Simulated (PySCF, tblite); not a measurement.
# C7H6Se2: geometry, infrared bands and NMR shifts

What infrared bands and NMR shifts should C7H6Se2 (`C#CC1=C(C)[Se]C(=C)[Se]1`) show?

Computed with tblite 0.8.0 and PySCF 2.14.0, with density-fitted response routines of our own, on a single molecule in the gas phase. Atoms are numbered from 0 throughout.

**1. The starting structure**

15 atoms, charge 0, multiplicity 1; geometry from: force field or distance geometry start.

Bonds of the start (Å): C0–C1 1.20, C1–C2 1.45, C2–C3 1.35, C3–C4 1.50, C3–Se5 1.92, Se5–C6 1.90, C6–C7 1.34, C6–Se8 1.90, Se8–C2 1.92, C0–H9 1.07, C4–H10 1.10, C4–H11 1.11, C4–H12 1.11, C7–H13 1.09, C7–H14 1.08.

**2. Relaxing the molecule with GFN2-xTB**

Job settings and geometry (Å):

```
{"job": {"kind": "relax", "xc": "GFN2-xTB", "basis": "xTB"}, "charge": 0, "multiplicity": 1}
C     -2.923400    -1.326500     0.203600
C     -1.842000    -0.953200    -0.152200
C     -0.518400    -0.524300    -0.553900
C     -0.129800     0.767800    -0.463500
C     -1.015800     1.840700     0.097100
Se     1.690900     1.181900    -0.916700
C      2.053500    -0.629100    -0.471500
C      2.944200    -0.974400     0.469500
Se     0.751200    -1.845100    -1.136800
H     -3.897500    -1.645600     0.513600
H     -1.331200     1.590000     1.123400
H     -0.476200     2.807400     0.111500
H     -1.918400     1.955200    -0.542900
H      3.028300    -2.013800     0.780100
H      3.580200    -0.223100     0.916600
```

Run with:

```console
$ OMP_NUM_THREADS=1 python probes_run.py task.json out
```

This one command runs all jobs of the session in turn.

Log:

```text
step      E/eV     max force
  0    -659.83236    1.829
  1    -659.84568    3.696
  2    -659.91686    1.043
  3    -659.92773    0.756
  4    -659.93676    0.240
  5    -659.94334    0.237
  6    -659.94898    0.348
  7    -659.95531    0.284
  8    -659.96189    0.312
  9    -659.97233    0.375
 10    -659.98590    0.517
 11    -660.00105    0.524
 12    -660.01555    0.288
 13    -660.02754    0.303
 14    -660.03826    0.306
 15    -660.04938    0.268
 16    -660.05841    0.286
 17    -660.06671    0.271
 18    -660.07730    0.428
 19    -660.09077    0.576
 20    -660.10393    0.473
 21    -660.11497    0.311
 22    -660.12520    0.329
 23    -660.13724    0.352
 24    -660.15264    0.927
 25    -660.16726    0.466
 26    -660.18212    0.283
 27    -660.19784    0.355
 28    -660.21001    0.380
 29    -660.22588    0.340
 30    -660.23315    0.233
 31    -660.23799    0.191
 32    -660.24149    0.154
 33    -660.24488    0.128
 34    -660.24686    0.110
 35    -660.24887    0.105
 36    -660.25031    0.101
 37    -660.25195    0.137
 38    -660.25396    0.148
 39    -660.25656    0.131
 40    -660.25902    0.134
 41    -660.26093    0.126
 42    -660.26264    0.135
 43    -660.26465    0.149
 44    -660.26727    0.117
 45    -660.26953    0.110
 46    -660.27111    0.112
 47    -660.27253    0.101
 48    -660.27439    0.120
 49    -660.27617    0.123
 50    -660.27764    0.088
 51    -660.27862    0.084
 52    -660.27955    0.108
 53    -660.28055    0.148
 54    -660.28155    0.107
 55    -660.28221    0.105
 56    -660.28257    0.042
 57    -660.28276    0.030
 58    -660.28297    0.038
 59    -660.28321    0.045
 60    -660.28348    0.040
 61    -660.28368    0.033
 62    -660.28379    0.026
 63    -660.28387    0.025
 64    -660.28397    0.028
 65    -660.28408    0.032
 66    -660.28418    0.030
 67    -660.28426    0.028
 68    -660.28433    0.028
 69    -660.28441    0.030
 70    -660.28448    0.031
 71    -660.28452    0.018
 72    -660.28455    0.013
 73    -660.28457    0.011
 74    -660.28459    0.019
 75    -660.28463    0.021
 76    -660.28466    0.015
 77    -660.28468    0.014
 78    -660.28470    0.013
 79    -660.28474    0.021
 80    -660.28479    0.028
 81    -660.28488    0.029
 82    -660.28498    0.027
 83    -660.28511    0.030
 84    -660.28531    0.044
 85    -660.28570    0.079
 86    -660.28632    0.110
 87    -660.28710    0.109
 88    -660.28750    0.164
 89    -660.28862    0.078
 90    -660.28920    0.080
 91    -660.28984    0.130
 92    -660.29048    0.079
 93    -660.29127    0.057
 94    -660.29171    0.049
 95    -660.29232    0.073
 96    -660.29297    0.082
 97    -660.29274    0.157
 98    -660.29381    0.066
 99    -660.29414    0.054
100    -660.29473    0.100
101    -660.29507    0.058
102    -660.29557    0.035
103    -660.29595    0.042
104    -660.29606    0.036
105    -660.29618    0.031
106    -660.29634    0.036
107    -660.29656    0.029
108    -660.29673    0.050
109    -660.29688    0.067
110    -660.29704    0.027
111    -660.29715    0.024
112    -660.29727    0.020
113    -660.29742    0.028
114    -660.29755    0.024
115    -660.29762    0.020
116    -660.29768    0.018
117    -660.29776    0.014
118    -660.29781    0.016
119    -660.29784    0.014
120    -660.29786    0.013
121    -660.29788    0.007
```

Relaxation path: (not every step is listed)

| step | energy from step 0 (eV) | largest force (eV/Å) |
| --- | --- | --- |
| 0 | 0.0000 | 1.8294 |
| 1 | -0.0133 | 3.6958 |
| 2 | -0.0845 | 1.0432 |
| 3 | -0.0954 | 0.7555 |
| 4 | -0.1044 | 0.2404 |
| 5 | -0.1110 | 0.2369 |
| 6 | -0.1166 | 0.3482 |
| 7 | -0.1230 | 0.2836 |
| 8 | -0.1295 | 0.3118 |
| 18 | -0.2449 | 0.4277 |
| 28 | -0.3777 | 0.3800 |
| 38 | -0.4216 | 0.1476 |
| 48 | -0.4420 | 0.1202 |
| 58 | -0.4506 | 0.0381 |
| 68 | -0.4520 | 0.0279 |
| 78 | -0.4523 | 0.0135 |
| 88 | -0.4551 | 0.1643 |
| 98 | -0.4615 | 0.0660 |
| 108 | -0.4644 | 0.0497 |
| 116 | -0.4653 | 0.0177 |
| 117 | -0.4654 | 0.0145 |
| 118 | -0.4655 | 0.0156 |
| 119 | -0.4655 | 0.0136 |
| 120 | -0.4655 | 0.0132 |
| 121 | -0.4655 | 0.0067 |

Close pairs (by a distance rule), those that changed most:

| bond | before (Å) | after (Å) | change (Å) |
| --- | --- | --- | --- |
| C1–C2 | 1.448 | 1.405 | -0.043 |
| C4–H12 | 1.112 | 1.088 | -0.025 |
| C0–H9 | 1.071 | 1.049 | -0.022 |
| C3–Se5 | 1.921 | 1.903 | -0.018 |
| C4–H11 | 1.107 | 1.091 | -0.016 |
| Se5–C6 | 1.900 | 1.916 | +0.016 |
| C6–Se8 | 1.902 | 1.914 | +0.012 |
| C4–H10 | 1.103 | 1.091 | -0.012 |

The final coordinates are the input of the step that follows.

**3. Infrared spectrum with GFN2-xTB**

Job settings and geometry (Å):

```
{"job": {"kind": "ir", "xc": "GFN2-xTB", "basis": "xTB"}, "charge": 0, "multiplicity": 1}
C     -3.142621    -1.275250    -0.259723
C     -1.998323    -0.915180    -0.174930
C     -0.653800    -0.519450    -0.075873
C     -0.257599     0.762552     0.018030
C     -1.186337     1.932825     0.032794
Se     1.602822     1.142802     0.144749
C      2.120288    -0.700897     0.085015
C      3.389354    -1.093476     0.151732
Se     0.657586    -1.924842    -0.080379
H     -4.143859    -1.578800    -0.333860
H     -1.051750     2.506202     0.951049
H     -0.971086     2.593429    -0.808158
H     -2.219347     1.598528    -0.031454
H      3.655602    -2.136693     0.113874
H      4.194656    -0.383761     0.245222
```

Log:

```text
mode    cm-1     km/mol
  1      40.4      0.63
  2      77.8      0.58
  3      88.7      0.00
  4     109.9      0.13
  5     197.9      1.25
  6     223.5      1.04
  7     240.6      0.29
  8     274.7      1.43
  9     333.2      2.07
 10     337.4      1.41
 11     367.8      0.08
 12     372.5      0.57
 13     415.5      2.74
 14     435.6      0.21
 15     447.8      1.90
 16     613.2      1.33
 17     624.1      0.25
 18     629.9      6.52
 19     633.4     16.54
 20     712.7     21.96
 21     817.5     36.18
 22     969.2     19.34
 23    1016.9      2.43
 24    1024.0     17.98
 25    1073.8     11.46
 26    1135.9     29.79
 27    1370.0      0.13
 28    1391.1      9.09
 29    1458.2      9.66
 30    1458.8      8.44
 31    1574.9     12.62
 32    1595.2    119.77
 33    2230.7      3.72
 34    2984.7     11.90
 35    2998.8      9.13
 36    3039.3      9.97
 37    3085.7      0.63
 38    3114.7     10.77
 39    3396.1     15.48
```

The strongest bands and the atoms that carry them (share of the mass-weighted mode):

| cm⁻¹ | km/mol | atoms |
| --- | --- | --- |
| 633 | 16.5 | H9 78 % |
| 713 | 22.0 | C3 28 %, H9 26 %, C2 17 % |
| 818 | 36.2 | H13 39 %, H14 38 %, C7 22 % |
| 969 | 19.3 | C2 38 %, C4 20 % |
| 1024 | 18.0 | H13 28 %, H14 28 %, C6 21 %, C7 20 % |
| 1136 | 29.8 | C3 39 %, C2 30 %, C4 15 % |
| 1595 | 119.8 | C7 37 %, C6 36 %, C3 11 % |
| 3396 | 15.5 | H9 87 %, C0 13 % |

**4. NMR shieldings: PBE0/pcSseg-1**

Settings changed since step 3:

```diff
@@ -1,2 +1,2 @@
-{"job": {"kind": "ir", "xc": "GFN2-xTB", "basis": "xTB"}, "charge": 0, "multiplicity": 1}
+{"job": {"kind": "nmr", "xc": "PBE0", "basis": "pcSseg-1"}, "charge": 0, "multiplicity": 1}
 C     -3.142621    -1.275250    -0.259723
```

With the program's defaults for keys left out, this is: GIAO PBE0/pcSseg-1 NMR shielding, non-relativistic, gas phase.

Log:

```text
coarse grid: 65760 points
cycle   1  E = -5071.8346869854  dE = -5.418e-01  |g| = 1.049e+00  |ddm| = 4.781e+00
cycle   2  E = -5071.7926276253  dE =  4.206e-02  |g| = 8.600e-01  |ddm| = 1.199e+00
cycle   3  E = -5071.8850898414  dE = -9.246e-02  |g| = 3.096e-01  |ddm| = 1.031e+00
cycle   4  E = -5071.9076206171  dE = -2.253e-02  |g| = 1.149e-01  |ddm| = 4.096e-01
cycle   5  E = -5071.9104439595  dE = -2.823e-03  |g| = 3.357e-02  |ddm| = 1.176e-01
cycle   6  E = -5071.9107133101  dE = -2.694e-04  |g| = 1.126e-02  |ddm| = 3.823e-02
cycle   7  E = -5071.9107427270  dE = -2.942e-05  |g| = 3.181e-03  |ddm| = 1.196e-02
cycle   8  E = -5071.9107452074  dE = -2.480e-06  |g| = 1.188e-03  |ddm| = 4.182e-03
final grid: 136840 points
cycle   9  E = -5071.9107204099  dE =  5.691e-07  |g| = 1.877e-03  |ddm| = 4.326e-03
cycle  10  E = -5071.9107182040  dE =  2.206e-06  |g| = 3.399e-03  |ddm| = 5.894e-03
cycle  11  E = -5071.9107213643  dE = -3.160e-06  |g| = 4.078e-04  |ddm| = 3.812e-03
cycle  12  E = -5071.9107214051  dE = -4.077e-08  |g| = 6.717e-05  |ddm| = 4.111e-04
cycle  13  E = -5071.9107214062  dE = -1.099e-09  |g| = 1.241e-05  |ddm| = 6.259e-05
cycle  14  E = -5071.9107214062  dE = -2.001e-11  |g| = 6.872e-06  |ddm| = 2.132e-05
converged SCF energy = -5071.9107214062

GIAO shielding tensors (ppm)
atom      isotropic    diamagn.    paramagn.     s11        s22        s33       span
  0 C       93.847     259.872    -166.025     28.389     58.211    194.941    166.552
  1 C      107.603     242.339    -134.736      6.321     14.131    302.358    296.037
  2 C       67.448     256.946    -189.498     -5.337     95.449    112.231    117.569
  3 C       27.097     257.361    -230.265    -62.142     44.527     98.904    161.046
  4 C      166.146     244.167     -78.021    145.901    164.273    188.264     42.363
  5 Se    1049.729    2995.101   -1945.372    592.385    913.653   1643.149   1050.764
  6 C       26.594     258.789    -232.195    -57.407     43.502     93.687    151.094
  7 C       74.989     247.571    -172.582    -40.335    102.715    162.587    202.922
  8 Se    1005.087    2993.593   -1988.506    449.013    886.084   1680.164   1231.151
  9 H       28.667      33.845      -5.178     24.527     24.863     36.611     12.084
 10 H       29.698      27.139       2.559     24.648     27.984     36.462     11.814
 11 H       29.699      27.090       2.609     24.710     27.905     36.481     11.772
 12 H       28.630      27.812       0.818     23.394     29.200     33.297      9.903
 13 H       26.004      29.110      -3.105     21.998     23.326     32.690     10.692
 14 H       26.003      29.251      -3.249     21.857     23.384     32.767     10.910
```

Wall time 61 s (1 thread of Arm Neoverse V2, shared host); peak memory 1 GiB.

Shifts follow as δ = σ(reference) − σ, with reference shieldings (ppm) from runs at the same level and on the same kind of geometry: ¹H TMS 31.72, ¹³C TMS 186.9, ⁷⁷Se Me2Se 1758. The references are single molecules in the gas phase. Atoms listed in one row are averaged.

| atoms | environment | σ (ppm) | δ (ppm) |
| --- | --- | --- | --- |
| C6 | fully substituted alkene carbon | 26.6 | 160.3 |
| C3 | fully substituted alkene carbon | 27.1 | 159.8 |
| C2 | fully substituted alkene carbon | 67.4 | 119.5 |
| C7 | terminal =CH2 carbon | 75.0 | 111.9 |
| C0 | terminal alkyne carbon | 93.8 | 93.1 |
| C1 | alkyne carbon | 107.6 | 79.3 |
| C4 | allylic methyl carbon | 166.1 | 20.8 |
| H14 | hydrogen on a terminal =CH2 carbon | 26.00 | 5.71 |
| H13 | hydrogen on a terminal =CH2 carbon | 26.00 | 5.71 |
| H9 | hydrogen on a terminal alkyne carbon | 28.67 | 3.05 |
| H10, H11, H12 | hydrogen on an allylic methyl carbon | 29.34 | 2.37 |
| Se8 | selenium bonded to 2 C, in a 5-membered ring | 1005 | 753 |
| Se5 | selenium bonded to 2 C, in a 5-membered ring | 1050 | 709 |

Charges from the same density, by scheme (e):

| atoms | Mulliken | IAO | Hirshfeld | ESP fit |
| --- | --- | --- | --- | --- |
| C0 | -0.35 | -0.23 | -0.10 | -0.60 |
| C1 | 0.49 | -0.03 | -0.05 | 0.48 |
| C2 | -0.34 | -0.18 | -0.05 | -0.52 |
| C3 | -0.38 | -0.11 | -0.02 | 0.15 |
| C4 | -0.12 | -0.42 | -0.12 | -0.29 |
| Se5 | 0.24 | 0.29 | 0.11 | 0.02 |
| C6 | -0.48 | -0.27 | -0.07 | 0.02 |
| C7 | -0.05 | -0.37 | -0.15 | -0.62 |
| Se8 | 0.26 | 0.30 | 0.11 | 0.11 |

Mayer bond orders: C0–C1 2.26, C1–C2 0.94, C2–C3 1.56, C3–C4 1.10, C3–Se5 1.10, Se5–C6 0.99, C6–C7 1.85, C6–Se8 0.99, Se8–C2 1.08.

Ring of atoms C2, C3, Se5, C6, Se8: NICS(0) -6.2, NICS(1) -2.9, NICS(1)zz 2.9 ppm (means of both faces).

Orbitals, density, ELF and potential are computed afterwards from the orbital file.

Frontier orbitals at PBE0/pcSseg-1, with the share of their density that lies nearest to each atom:

| orbital | energy (eV) | lies on |
| --- | --- | --- |
| HOMO | -5.62 | Se5, Se8 about 24 % each; C7 17 %; C2, C3 about 9 % each |
| LUMO | -1.19 | Se5, Se8 about 28 % each; C2, C6 about 9 % each; C3 7 % |

ELF in a plane through or near 13 of the atoms.

Ten even steps from ' ' (0.00) to '@' (1.00):
```
                                                        
                                                        
                                                        
                  ..----..                              
                ::++%%##==..  ..----..                  
                ==##%%##**::  ::****::..                
        ..::    --**::**::==::==..--**##**..            
      ..@@@@++  ..==++==::##**%%::--@@@@@@==            
      **@@@@@@--..++--..++%%**::##**@@@@@@::            
      --@@@@%%++**--%%++..==##**::  ..::                
        ==##::--##%%++++  --**==--::....                
        **@@##==**++%%**==##..::%%++##%%++--            
      ::@@@@@@##  ----====++****++##%%##**++::          
      ..@@@@@@++  --::****--::::**++******@@%%--        
        --##==    ==##----++..  ++%%##==@@@@@@%%        
                  --%%%%%%**    --++****@@@@@@##        
                  ..==++++::    ..::--::==%%**          
                                                        
                                                        
                                                        
```
The map spans 13.6 Å across and 10.1 Å up, centred on the molecule. Atoms in the plane (x, y in Å): C0 (2.8, -1.9), C1 (1.8, -1.3), C2 (0.5, -0.7), C3 (0.4, 0.7), C4 (1.6, 1.6), Se5 (-1.3, 1.5), C6 (-2.2, -0.2), C7 (-3.5, -0.3), Se8 (-1.1, -1.7), H9 (3.7, -2.4), H12 (2.5, 1.1), H13 (-4.0, -1.3), H14 (-4.2, 0.5).

On the surface of density 0.002 e/bohr³ the electrostatic potential runs from -0.76 V near Se8 to 1.47 V near H9.

**5. Summary of results**

| quantity | value |
| --- | --- |
| strongest single infrared mode (GFN2-xTB) | 1595 cm⁻¹, 120 km/mol |
| zero-point energy (GFN2-xTB) | 61.3 kcal/mol |
| ¹³C shifts against TMS (PBE0/pcSseg-1) | 160.3, 159.8, 119.5, 111.9, 93.1, 79.3, 20.8 ppm |
| ¹H shifts against TMS (PBE0/pcSseg-1, means over atoms taken as alike) | 5.71, 5.71, 3.05, 2.37 ppm |
| ⁷⁷Se shifts against Me2Se (PBE0/pcSseg-1) | 753, 709 ppm |
| surface potential, least and greatest | -0.76 V and 1.47 V |

**Reading.** Relaxing lowered the energy by 0.466 eV in 121 steps; the close pair that moved most is C1–C2, from 1.448 to 1.405 Å. All 39 modes are real, so the xTB geometry is a minimum. The strongest single mode, at 1595 cm⁻¹, moves mainly C7 and C6. GFN2-xTB is a fitted tight-binding method: band positions and strengths are rough. Its intensities can rank the bands wrongly. At PBE0/pcSseg-1: The widest tensor belongs to Se8: span 1231 ppm, with a paramagnetic part of -1989 ppm. By nearest atom (PBE0/pcSseg-1), the HOMO sits on Se5, Se8 about 24 % each; C7 17 % and the LUMO on Se5, Se8 about 28 % each; C2, C6 about 9 % each. Spin-orbit coupling is left out, which matters for shieldings and couplings at and beside the heavy atoms.
